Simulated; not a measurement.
# Pb⁴⁺ in [Kr] 4d10 4f14 5s1 5p6 5d10 5f1: an all-electron calculation

What are the levels of the lead ion Pb4+, how large are its shells, and how does its energy divide?

Program: a radial shooting solver on a logarithmic mesh, Libxc functionals. Level of theory: scalar-relativistic Kohn-Sham, AM05, spin-polarised, spherical densities, finite nucleus; open shells are filled with parallel spins first. These are calculated values, not measurements, unless marked.

## 1. Starting point

* element: lead (Z = 82)
* charge: +4
* electrons: 78
* configuration: [Kr] 4d10 4f14 5s1 5p6 5d10 5f1
* nuclear rms radius: 5.5012 fm

Outer shells as boxes (Hund's rule):

Pb⁴⁺
```
[Kr] core
4d [↑↓][↑↓][↑↓][↑↓][↑↓]
4f [↑↓][↑↓][↑↓][↑↓][↑↓][↑↓][↑↓]
5s [↑ ]
5p [↑↓][↑↓][↑↓]
5d [↑↓][↑↓][↑↓][↑↓][↑↓]
5f [↑ ][  ][  ][  ][  ][  ][  ]
```

In the logs a row gives level, spin channel, occupation and eigenvalue; Etot, Ekin, Encl (electron-nucleus), Eh (Hartree) and Exc are energies, all in hartree; err is the last residual, it the number of iterations.

## 2. Self-consistent calculation

Settings of this run:

```text
Z 82
configuration [Kr] 4d10 4f14 5s1 5p6 5d10 5f1 6s0 6p0 6d0 6f0
relativity scalar-relativistic
functional am05,am05
spin polarised
nucleus finite rms 5.5012 fm
c 137.035999084
```

The program printed:

```text
1s      1   1.0000       -3236.32912448
2s      1   1.0000        -580.60174763
2p      1   3.0000        -498.67609579
3s      1   1.0000        -140.87148619
3p      1   3.0000        -117.36819295
3d      1   5.0000         -93.31054208
4s      1   1.0000         -33.39539028
4p      1   3.0000         -25.68595336
4d      1   5.0000         -16.74451538
4f      1   7.0000          -6.86233871
5s      1   1.0000          -7.19728241
5p      1   3.0000          -5.01896082
5d      1   5.0000          -2.54723223
5f      1   1.0000          -0.78090461
6s      1   0.0000          -1.91813174
6p      1   0.0000          -1.42742387
6d      1   0.0000          -0.89636651
6f      1   0.0000          -0.45308264
1s      2   1.0000       -3236.31970059
2s      2   1.0000        -580.59585931
2p      2   3.0000        -498.67042949
3s      2   1.0000        -140.86507456
3p      2   3.0000        -117.36173598
3d      2   5.0000         -93.30433550
4s      2   1.0000         -33.38546967
4p      2   3.0000         -25.67477160
4d      2   5.0000         -16.73092894
4f      2   7.0000          -6.84560424
5s      2   0.0000          -7.15319989
5p      2   3.0000          -4.97909138
5d      2   5.0000          -2.51496770
5f      2   0.0000          -0.74765107
6s      2   0.0000          -1.88406565
6p      2   0.0000          -1.38833108
6d      2   0.0000          -0.86201296
6f      2   0.0000          -0.44480022
Etot -20855.580373621546
Ekin 23549.03180997155
Encl -51915.59886032948
Eh 7884.7859682734925
Exc -373.79929153710594
err 3.8564646066485725e-09
it 15
```

## 3. Radial structure

From the orbitals of this run (lengths in bohr):

```tsv
level	occupation	energy (eV)	<r>	outermost maximum (interpolated)	90 % within	nodes
1s up	1	-88065	0.01606	0.00985	0.0294	0
1s down	1	-88065	0.01606	0.00985	0.0294	0
2s up	1	-15799.0	0.06765	0.0572	0.105	1
2s down	1	-15798.8	0.06765	0.0572	0.105	1
2p up	3	-13569.7	0.06145	0.0476	0.100	0
2p down	3	-13569.5	0.06145	0.0476	0.100	0
3s up	1	-3833.3	0.1747	0.161	0.256	2
3s down	1	-3833.1	0.1747	0.161	0.256	2
3p up	3	-3193.8	0.1765	0.161	0.264	1
3p down	3	-3193.6	0.1765	0.161	0.264	1
3d up	5	-2539.1	0.1600	0.131	0.248	0
3d down	5	-2538.9	0.1600	0.131	0.248	0
4s up	1	-908.73	0.3845	0.362	0.551	3
4s down	1	-908.46	0.3845	0.362	0.551	3
4p up	3	-698.95	0.4101	0.382	0.594	2
4p down	3	-698.65	0.4100	0.382	0.594	2
4d up	5	-455.64	0.4309	0.388	0.641	1
4d down	5	-455.27	0.4307	0.388	0.641	1
5s up	1	-195.85	0.8467	0.786	1.20	4
5s down	0	-194.65	0.8473	0.786	1.20	4
4f up	7	-186.73	0.4526	0.349	0.718	0
4f down	7	-186.28	0.4521	0.349	0.717	0
5p up	3	-136.57	0.9619	0.876	1.38	3
5p down	3	-135.49	0.9633	0.876	1.39	3
5d up	5	-69.314	1.218	1.05	1.81	2
5d down	5	-68.436	1.219	1.05	1.81	2
6s up	0	-52.195	1.963	1.80	2.79	5
6s down	0	-51.268	1.956	1.79	2.78	5
6p up	0	-38.842	2.352	2.14	3.35	4
6p down	0	-37.778	2.353	2.14	3.36	4
6d up	0	-24.391	3.201	2.95	4.56	3
5f up	1	-21.249	2.656	2.20	4.12	1
6f up	0	-12.329	5.385	5.49	7.88	2
```

The radial density on a logarithmic grid:

```tsv
r (bohr)	4πr²ρ (e/bohr)
0.000613	5.992
0.000968	11.77
0.00153	22.32
0.00241	40.05
0.00383	66.54
0.00604	95.94
0.00954	113.9
0.0150	108.1
0.0237	103.8
0.0375	139.9
0.0591	148.8
0.0940	122.7
0.148	143.5
0.234	84.04
0.369	97.02
0.582	41.46
0.919	23.42
1.45	9.130
2.31	1.120
3.64	0.2031
5.74	0.01581
```

Radial Coulomb (F) and exchange (G) integrals, eV:

```tsv
integral	shells	value
F0	5f, 5f	9.256
F2	5f, 5f	4.658
F4	5f, 5f	2.997
F6	5f, 5f	2.180
F0	5f, 5d	11.744
F2	5f, 5d	4.171
F4	5f, 5d	2.330
G1	5f, 5d	3.932
G3	5f, 5d	2.360
G5	5f, 5d	1.655
```

X-ray form factor f at sin θ/λ (1/Å): 0.05: 77.28, 0.15: 72.44, 0.25: 65.43, 0.4: 54.78, 0.6: 43.94, 1: 30.27, 1.5: 19.96.

## 4. What came out

| quantity | value |
| --- | --- |
| total energy | -20855.5804 hartree |
| exchange-correlation share of it | 1.79 % |
| −T/E | 1.1291 |
| highest occupied level | 5f up, -21.249 eV |
| most extended occupied level | 5f up, <r> = 2.66 bohr |
| radius at density 0.001 e/bohr³ | 3.77 bohr |
| maxima of the radial density | 4 |

**Reading.** The radial density shows 4 maxima for 5 occupied principal shells; where shells overlap, one shows as a shoulder or not at all. −T/E is 1.129: with relativity the kinetic term as defined here no longer equals −E. This is not the tabulated ground configuration, so its levels and sizes aren't those of the ground state, and no measured value stands beside it.

The run behind this needed 0.34 s on one thread (processor not recorded).
